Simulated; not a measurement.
**PBE/STO-3G run of GaF (SMILES [F][Ga])**

Aim: the energy change on altering one bond length of GaF at PBE/STO-3G, from 2 runs. 

Program for the calculation: unnamed code.

51 further runs of the same task are left out: 25 that didn't finish, 26 set aside as unsound or not needed.

## (1) The system as given

GaF: 2 atoms, total charge 0, spin state singlet. As SMILES, `[F][Ga]`. Geometry: a GFN2-xTB relaxation, a rough one for these elements and not checked as a minimum.

Bond lengths: F1–Ga2 1.799 Å.

## (2) The energy at PBE/STO-3G

in.yaml reads:

```yaml
crystal:
  periodic: [false, false, false]
  atoms:
    - {symbol: F, position_ang: [0.000000, 0.000000, 0.000000]}
    - {symbol: Ga, position_ang: [0.000000, 0.000000, 1.799150]}
basis:
  gaussian:
    orbitals: STO-3G
accuracy: high
hamiltonian:
  xc: {name: PBE}
```

The run is started by

```bash
$ dft run in.yaml --threads 1 --pin off --max-ram 2610MiB --events-out events.jsonl --progress --plain --runs-dir runs
```

What it wrote:

```text
Warning: RAYON_NUM_THREADS=1 ignored (pool sized by the plan → 1); use --threads N
Functional definition: PBE
  name "PBE"
  parameter kappa = 0.804
  parameter beta = 0.06672455060314922
  exchange = pbe_x(kappa = kappa, mu = beta*pi^2/3)
  correlation = pbe_c(beta = beta)
297 factors; integrals over basis functions are off by at most 1.1e-8 eV
mean field evaluation 1: about -54108.6027 eV, gradient 7.1e1 eV
mean field evaluation 2: about -54154.6590 eV, gradient 9.8e1 eV
mean field evaluation 4: about -54417.3798 eV, gradient 3.4e1 eV
mean field evaluation 8: about -54417.3800 eV, gradient 3.4e1 eV
mean field evaluation 16: about -54426.3739 eV, gradient 2.5e-1 eV
mean field evaluation 32: about -54426.5119 eV, gradient 1.7e-3 eV
mean field evaluation 64: about -54419.1849 eV, gradient 1.5e1 eV
mean field evaluation 96: about -54420.6433 eV, gradient 2.3e-3 eV
mean field evaluation 128: about -54403.4398 eV, gradient 7.2e1 eV
mean field evaluation 160: about -54426.3768 eV, gradient 2.9e-2 eV
mean field evaluation 192: about -54426.1960 eV, gradient 8.3e0 eV
mean field evaluation 224: about -54426.4562 eV, gradient 1.5e0 eV
mean field evaluation 256: about -54426.4377 eV, gradient 3.0e-1 eV
mean field -54426.51187243 eV, -2000.1374196970 hartree, gradient 2.8e-8 eV, S^2 0.000000; 4 other end points of the search recorded, 0 dependent functions left out
reference -54426.51187395 eV, -2000.1374197530 hartree; 20, 20 occupied and 3, 3 virtual orbitals, 297 factors
Total energy: -54426.51187395 eV, -2000.1374197530 hartree
```

Wall time 6.6 s (1 thread of Arm Neoverse V1, shared host).

## (3) The distorted shape

input.yaml reads:

```yaml
crystal:
  periodic: [false, false, false]
  atoms:
    - {symbol: F, position_ang: [0.000000, 0.000000, -0.449750]}
    - {symbol: Ga, position_ang: [0.000000, 0.000000, 1.799150]}
basis:
  gaussian: {orbitals: STO-3G}
hamiltonian: {xc: pbe}
accuracy: high
```

The run is started by

```bash
$ dft run input.yaml --threads 1 --pin off --max-ram 2610MiB --events-out events.jsonl --progress --plain --runs-dir runs
```

What it wrote, cut to the lines that bear on the results:

```text
Warning: RAYON_NUM_THREADS=1 ignored (pool sized by the plan → 1); use --threads N
[... 2 set-up lines as earlier in the session ...]
[...]
284 factors; integrals over basis functions are off by at most 3.3e-8 eV
[...]
mean field -54424.49117232 eV, -2000.0631603377 hartree, gradient 5.9e-9 eV, S^2 0.000000; 5 other end points of the search recorded, 0 dependent functions left out
reference -54424.49117382 eV, -2000.0631603928 hartree; 20, 20 occupied and 3, 3 virtual orbitals, 284 factors
Total energy: -54424.49117382 eV, -2000.0631603928 hartree
```

Wall time 7.8 s (1 thread of Arm Neoverse V1, shared host).

## (4) Summary of results

At PBE/STO-3G:

| quantity | value |
| --- | --- |
| first shape: total energy | -2000.13742 Eh |
| distorted shape: total energy | -2000.06316 Eh |
| energy change with the F1–Ga2 bond stretched from 1.799 to 2.249 Å | 2.021 eV |

**Reading.** With the F1–Ga2 bond stretched from 1.799 to 2.249 Å the energy rises by 2.02 eV (47 kcal/mol). The first shape isn't relaxed at this level, so the change isn't measured from a minimum. The minimal basis adds a large error of its own.
